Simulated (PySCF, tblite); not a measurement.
# C₂H₆AsGe radical: geometry, infrared bands and EPR parameters

Wanted: the infrared bands and EPR parameters of C₂H₆AsGe radical (`C=[C][GeH2][AsH2]`), by calculation.

The runs use tblite 0.8.0 and PySCF 2.14.0, with density-fitted response routines of our own; the level of theory stands in each step. All values are computed, except where a source is named. Atoms are numbered from 0 throughout.

## Step 1: Starting geometry

10 atoms, charge 0, multiplicity 2; geometry from: force field or distance geometry start.

Bonds of the start (Å): C0–C1 1.36, C1–Ge2 1.94, Ge2–As3 2.40, C0–H4 1.10, C0–H5 1.07, Ge2–H6 1.54, Ge2–H7 1.53, As3–H8 1.58, As3–H9 1.57.

## Step 2: Relaxing the molecule with GFN2-xTB

Job settings and geometry (Å):

```
{"job": {"kind": "relax", "xc": "GFN2-xTB", "basis": "xTB"}, "charge": 0, "multiplicity": 2}
C      1.875600    -0.936500    -0.389300
C      0.746200    -0.424100    -0.950400
Ge    -0.082700     0.943800     0.141000
As    -2.425900     0.433400     0.179300
H      2.155000    -0.519100     0.584800
H      2.428300    -1.707800    -0.888600
H      0.404000     0.845900     1.597300
H      0.238000     2.354100    -0.367500
H     -2.556000    -0.721300     1.254500
H     -2.773700    -0.263800    -1.183500
```

The run is started by

```bash
$ OMP_NUM_THREADS=1 python probes_run.py task.json out
```

One launch serves the whole session: the jobs run in the order shown.

The program printed:

```text
step      E/eV     max force
  0    -312.03194    3.226
  1    -312.18358    2.525
  2    -312.30763    1.209
  3    -312.64311    1.959
  4    -312.74315    1.409
  5    -312.79179    0.394
  6    -312.80618    0.379
  7    -312.81960    0.524
  8    -312.83043    0.364
  9    -312.84528    0.437
 10    -312.86195    0.428
 11    -312.87670    0.457
 12    -312.88628    0.281
 13    -312.89449    0.322
 14    -312.90393    0.410
 15    -312.91384    0.447
 16    -312.92268    0.305
 17    -312.92978    0.236
 18    -312.93570    0.281
 19    -312.94276    0.413
 20    -312.95348    0.478
 21    -312.96598    0.394
 22    -312.97449    0.187
 23    -312.97939    0.248
 24    -312.98388    0.454
 25    -312.98811    0.342
 26    -312.99218    0.170
 27    -312.99475    0.096
 28    -312.99561    0.126
 29    -312.99660    0.101
 30    -312.99751    0.114
 31    -312.99898    0.126
 32    -313.00025    0.094
 33    -313.00111    0.084
 34    -313.00168    0.064
 35    -313.00232    0.072
 36    -313.00311    0.088
 37    -313.00395    0.097
 38    -313.00467    0.078
 39    -313.00530    0.086
 40    -313.00598    0.111
 41    -313.00689    0.124
 42    -313.00799    0.114
 43    -313.00893    0.082
 44    -313.00945    0.064
 45    -313.00980    0.078
 46    -313.01024    0.075
 47    -313.01146    0.121
 48    -313.01256    0.143
 49    -313.01390    0.118
 50    -313.01481    0.089
 51    -313.01559    0.076
 52    -313.01637    0.103
 53    -313.01724    0.114
 54    -313.01806    0.081
 55    -313.01878    0.091
 56    -313.01948    0.092
 57    -313.02026    0.094
 58    -313.02099    0.093
 59    -313.02151    0.056
 60    -313.02187    0.049
 61    -313.02219    0.104
 62    -313.02262    0.073
 63    -313.02317    0.057
 64    -313.02357    0.033
 65    -313.02375    0.032
 66    -313.02390    0.034
 67    -313.02408    0.038
 68    -313.02440    0.052
 69    -313.02488    0.065
 70    -313.02554    0.116
 71    -313.02615    0.064
 72    -313.02697    0.073
 73    -313.02751    0.075
 74    -313.02829    0.113
 75    -313.02891    0.125
 76    -313.02976    0.138
 77    -313.03058    0.105
 78    -313.03206    0.148
 79    -313.03321    0.334
 80    -313.03790    0.142
 81    -313.04192    0.333
 82    -313.04664    0.248
 83    -313.04450    0.599
 84    -313.05137    0.140
 85    -313.04811    0.586
 86    -313.05635    0.120
 87    -313.05997    0.199
 88    -313.05909    0.787
 89    -313.06893    0.127
 90    -313.07304    0.164
 91    -313.07129    0.777
 92    -313.08093    0.187
 93    -313.08478    0.158
 94    -313.07969    0.836
 95    -313.09163    0.125
 96    -313.09450    0.108
 97    -313.09384    0.556
 98    -313.10004    0.085
 99    -313.10172    0.088
100    -313.10157    0.375
101    -313.10490    0.088
102    -313.10563    0.068
103    -313.10734    0.098
104    -313.10818    0.106
105    -313.10961    0.151
106    -313.11109    0.179
107    -313.11310    0.196
108    -313.11517    0.189
109    -313.11770    0.221
110    -313.12076    0.249
111    -313.12405    0.175
112    -313.12595    0.258
113    -313.12746    0.119
114    -313.12894    0.129
115    -313.13045    0.194
116    -313.13160    0.112
117    -313.13240    0.078
118    -313.13287    0.026
119    -313.13292    0.016
120    -313.13295    0.028
121    -313.13297    0.016
122    -313.13300    0.012
123    -313.13303    0.012
124    -313.13307    0.019
125    -313.13313    0.023
126    -313.13322    0.027
127    -313.13335    0.028
128    -313.13352    0.026
129    -313.13368    0.027
130    -313.13379    0.023
131    -313.13387    0.034
132    -313.13394    0.044
133    -313.13406    0.067
134    -313.13427    0.071
135    -313.13470    0.095
136    -313.13509    0.064
137    -313.13567    0.123
138    -313.13603    0.066
139    -313.13635    0.072
140    -313.13697    0.082
141    -313.13770    0.048
142    -313.13834    0.041
143    -313.13832    0.072
144    -313.13854    0.019
145    -313.13858    0.011
146    -313.13860    0.011
147    -313.13860    0.009
```

Along the way: (not every step is listed)

```tsv
step	energy from step 0 (eV)	largest force (eV/Å)
0	0.0000	3.2256
1	-0.1516	2.5253
2	-0.2757	1.2094
3	-0.6112	1.9593
4	-0.7112	1.4092
5	-0.7598	0.3943
6	-0.7742	0.3791
7	-0.7877	0.5244
8	-0.7985	0.3639
21	-0.9340	0.3938
34	-0.9697	0.0643
47	-0.9795	0.1205
60	-0.9899	0.0495
73	-0.9956	0.0750
86	-1.0244	0.1201
99	-1.0698	0.0883
112	-1.0940	0.2579
125	-1.1012	0.0229
138	-1.1041	0.0661
142	-1.1064	0.0414
143	-1.1064	0.0717
144	-1.1066	0.0186
145	-1.1066	0.0114
146	-1.1067	0.0112
147	-1.1067	0.0087
```

Distances of close pairs at the start and the end, largest changes first:

```tsv
bond	before (Å)	after (Å)	change (Å)
As3–H8	1.583	1.503	-0.080
As3–H9	1.570	1.503	-0.067
C0–C1	1.361	1.297	-0.064
C1–Ge2	1.936	1.901	-0.035
Ge2–H6	1.539	1.515	-0.023
Ge2–As3	2.398	2.422	+0.023
Ge2–H7	1.533	1.516	-0.018
C0–H5	1.072	1.084	+0.012
```

The next job starts from the end point, and lists it.

## Step 3: Infrared spectrum with GFN2-xTB

Job settings and geometry (Å):

```
{"job": {"kind": "ir", "xc": "GFN2-xTB", "basis": "xTB"}, "charge": 0, "multiplicity": 2}
C      1.637594    -1.093461    -0.429274
C      1.297305     0.127173    -0.150787
Ge    -0.189494     1.237532     0.261939
As    -2.384837     0.220646     0.363851
H      0.937716    -1.928218    -0.491326
H      2.666458    -1.374179    -0.623773
H      0.159743     1.926049     1.565823
H     -0.153755     2.365328    -0.749804
H     -1.838548    -0.943802     1.141055
H     -2.123299    -0.532415    -0.910231
```

The program printed:

```text
mode    cm-1     km/mol
  1      59.9      0.98
  2      78.1      0.24
  3     122.6      9.58
  4     221.9      6.03
  5     233.9     14.63
  6     258.3     10.35
  7     401.5     23.46
  8     514.4     34.18
  9     582.4    145.00
 10     602.8     23.31
 11     685.0      7.79
 12     692.9     75.85
 13     847.6    278.01
 14     873.9     41.65
 15     912.0     12.40
 16    1007.5    135.64
 17    1357.4     11.25
 18    1723.7     60.69
 19    1852.8    347.07
 20    1892.1    180.84
 21    1907.2    465.82
 22    1913.2   1215.41
 23    2876.0     17.06
 24    2998.1     18.53
```

The strongest bands and the atoms that carry them (share of the mass-weighted mode):

```tsv
cm⁻¹	km/mol	atoms
582	145.0	H8 29 %, H9 29 %, H6 17 %, H7 17 %
693	75.8	H7 31 %, H6 29 %, H8 19 %, H9 17 %
848	278.0	H7 44 %, H6 44 %
1008	135.6	H9 49 %, H8 49 %
1853	347.1	H7 51 %, H6 48 %
1892	180.8	H9 40 %, H8 35 %, H6 12 %, H7 11 %
1907	465.8	H8 51 %, H9 47 %
1913	1215.4	H6 38 %, H7 37 %, H8 12 %, H9 12 %
```

## Step 4: EPR parameters: B3LYP/def2-TZVP-core+pcH-1

Settings changed since step 3:

```diff
@@ -1,2 +1,2 @@
-{"job": {"kind": "ir", "xc": "GFN2-xTB", "basis": "xTB"}, "charge": 0, "multiplicity": 2}
+{"job": {"kind": "epr", "basis": "pcH-1"}, "charge": 0, "multiplicity": 2}
 C      1.637594    -1.093461    -0.429274
```

Method: UKS B3LYP, def2-TZVP-core on As Ge, pcH-1 on C H, non-relativistic, mean-field spin-orbit, GIAO.

The program printed:

```text
UKS, coarse grid
  cycle   1  E = -4392.62249231  |g| = 1.89e+00
  cycle   2  E = -4392.57463209  |g| = 1.05e+00
  cycle   3  E = -4392.68204571  |g| = 5.23e-01
  cycle   4  E = -4392.73590152  |g| = 5.78e-02
  cycle   5  E = -4392.73729735  |g| = 1.79e-02
  cycle   6  E = -4392.73743769  |g| = 1.14e-02
  cycle   7  E = -4392.73751004  |g| = 2.54e-03
  cycle   8  E = -4392.73751925  |g| = 1.58e-03
  cycle   9  E = -4392.73752111  |g| = 9.14e-04
UKS, final grid
  cycle   1  E = -4392.73755494  |g| = 5.62e-04
  cycle   2  E = -4392.73755517  |g| = 6.88e-04
  cycle   3  E = -4392.73755539  |g| = 1.89e-04
  cycle   4  E = -4392.73755548  |g| = 2.02e-04
  cycle   5  E = -4392.73755553  |g| = 4.46e-05
  cycle   6  E = -4392.73755554  |g| = 1.94e-05
E = -4392.73755554 Eh   <S^2> = 0.7593 (exact 0.7500)
g shifts (ppm)      1          2          3
  rmc          -154       -154       -154
  gc             30          9         21
  oz_so       -3958       -582       3375
  total       -4081       -727       3242
hyperfine (MHz)  atom isotope    a_iso     a_fc   dipolar eigenvalues
    0   13C     -28.85     -28.85    -16.06      2.72     13.34
    1   13C     230.81     231.01    -74.39    -56.74    131.14
    2  73Ge     -12.42     -12.36     -4.77      0.68      4.09
    3  75As     -36.96     -32.74    -41.45    -38.13     79.58
    4    1H     176.94     176.93     -4.53     -1.73      6.25
    5    1H     131.71     131.71     -5.71     -4.46     10.17
    6    1H       0.40       0.41     -3.50     -2.36      5.86
    7    1H       0.54       0.55     -3.50     -2.36      5.87
    8    1H      -1.46      -1.52     -2.86      0.04      2.81
    9    1H      -1.57      -1.62     -2.84      0.04      2.80
```

Run time: 3.1 min. Hardware: 1 thread of Arm Neoverse V1, shared host; peak memory 1.4 GiB.

Principal g values 1.99824, 2.00159, 2.00556; g(iso) = 2.00180, against 2.00232 for a free electron.

Hyperfine couplings; where a row names several nuclei, a(iso) is their mean (it holds for fast rotation or exchange) and the dipolar term the largest among them:

```tsv
nuclei	isotope	a(iso) (MHz)	a(iso) (G, at g = 2.0023)	largest dipolar term (MHz)
C1	13C	230.8	82.4	131.1
H4	1H	176.9	63.1	6.3
H5	1H	131.7	47.0	10.2
As3	75As	-37.0	-13.2	79.6
C0	13C	-28.9	-10.3	-16.1
Ge2	73Ge	-12.4	-4.4	-4.8
H8, H9	1H	-1.5	-0.5	-2.9
H6, H7	1H	0.5	0.2	5.9
```

Mulliken spin populations:

```tsv
atom	value (e)
C0	-0.16
C1	0.93
Ge2	-0.02
As3	0.12
H4	0.09
H5	0.05
H6	0.00
H7	0.00
H8	0.00
H9	0.00
```

In first order the couplings over 0.8 MHz of 1H, 75As give 48 distinct lines over 150.8 G, if the averaged nuclei exchange fast; the same motion can average rows kept apart here too.

Orbitals, density, ELF and potential are computed afterwards from the orbital file.

ELF in a plane through or near 6 of the atoms.

Ten even steps from ' ' (0.00) to '@' (1.00):
```
                                                        
                                                        
                                                        
                                                        
                ..--==::      ......                    
                ::**##**--....::----..                  
                ::##%%@@%%--..::::..::                  
        ::==--  ..**##==%%==..++##::::..                
      ::%%@@@@##--##::%%##**..****::====----::..        
      ++@@@@@@@@++++%%--####--....++##########**::      
      ==@@@@@@@@::==++==::::--==##**::::==%%@@@@**..    
      ..**%%##**##%%%%--      ::==::**##::##@@@@%%::    
          ....--@@@@@@##      ..--..****::##@@@@%%::    
              ++@@@@@@%%      ..--==....==%%@@@@##..    
              --%%@@@@--        ..::--==**######--....  
                ::==::            ....::--====::  ......
                                          ..          ..
                                                        
                                                        
                                                        
```
The map spans 11.3 Å across and 9.0 Å up, centred on the molecule. Atoms in the plane (x, y in Å): C0 (-2.0, -0.2), C1 (-1.1, 0.7), Ge2 (0.8, 1.0), As3 (2.2, -0.9), H4 (-1.8, -1.3), H5 (-3.1, 0.1).

log10 of the density (e/Å³) in the same plane.

Ten even steps from ' ' (-4.0) to '@' (1.9):
```
                                                        
                            ..........                  
                    ......::::::::::::....              
                ..::::::::::----------::....            
              ..::----------========----::..            
            ..::--==========++++++++==--::....          
      ....::::--==++++****++**####**++==--::....        
      ..----====++++**##****##@@@@##++==----::::..      
    ..::--==++++****##@@##**##@@@@##++++====--::::..    
    ..--==++******######**************++++====--::..    
    ..--==++****##@@****++++++++++****##**++====--::..  
    ..::--==++****##**++======++++**%%@@##**++==--::..  
      ..::--==++**##**++==--====++**%%@@##**++==--::....
      ..::::--==++**++==------==++****##**++++==--::::..
          ..::--======--::::--====++++++++====--::::::::
            ..::::--::::::::::----========----::::::::::
              ..............::::----------::::::::::::::
                            ....::::::::::..........::::
                                                  ......
                                                    ....
```
The map spans 11.3 Å across and 9.0 Å up, centred on the molecule. Atoms in the plane (x, y in Å): C0 (-2.0, -0.2), C1 (-1.1, 0.7), Ge2 (0.8, 1.0), As3 (2.2, -0.9), H4 (-1.8, -1.3), H5 (-3.1, 0.1).

On the surface of density 0.002 e/bohr³ the electrostatic potential runs from -0.59 V near C1 to 0.93 V near H4.

The spin density lies nearest to C1 67 %; As3 8 %; H4 6 %; C0 6 % (beta excess).

## Step 5: Results

| quantity | value |
| --- | --- |
| strongest single infrared mode (GFN2-xTB) | 1913 cm⁻¹, 1215 km/mol |
| zero-point energy (GFN2-xTB) | 35.2 kcal/mol |
| g(iso) (B3LYP) | 2.00180 |
| ⟨S²⟩ | 0.759 (exact 0.75) |
| largest a(iso) (averaged by class) | 13C on C1, 230.8 MHz |
| potential on the surface of density 0.002 e/bohr³, 1st and 99th percentile | -0.59 V and 0.93 V |

In words: Relaxing lowered the energy by 1.107 eV in 147 steps; the close pair that moved most is As3–H8, from 1.583 to 1.503 Å. All 24 modes are real, so the xTB geometry is a minimum. The strongest single mode, at 1913 cm⁻¹, moves mainly H6 and H7. GFN2-xTB is a fitted tight-binding method: band positions and strengths are rough. Its intensities can rank the bands wrongly. C1 carries the largest spin population, 0.93 e. The isotropic g lies 0.5 ppt below the free-electron value. The hyperfine terms hold no scalar relativity, which the heavier nuclei need. The conformer search found further structures of the same energy, which may be mirror or relabelled copies of this one.
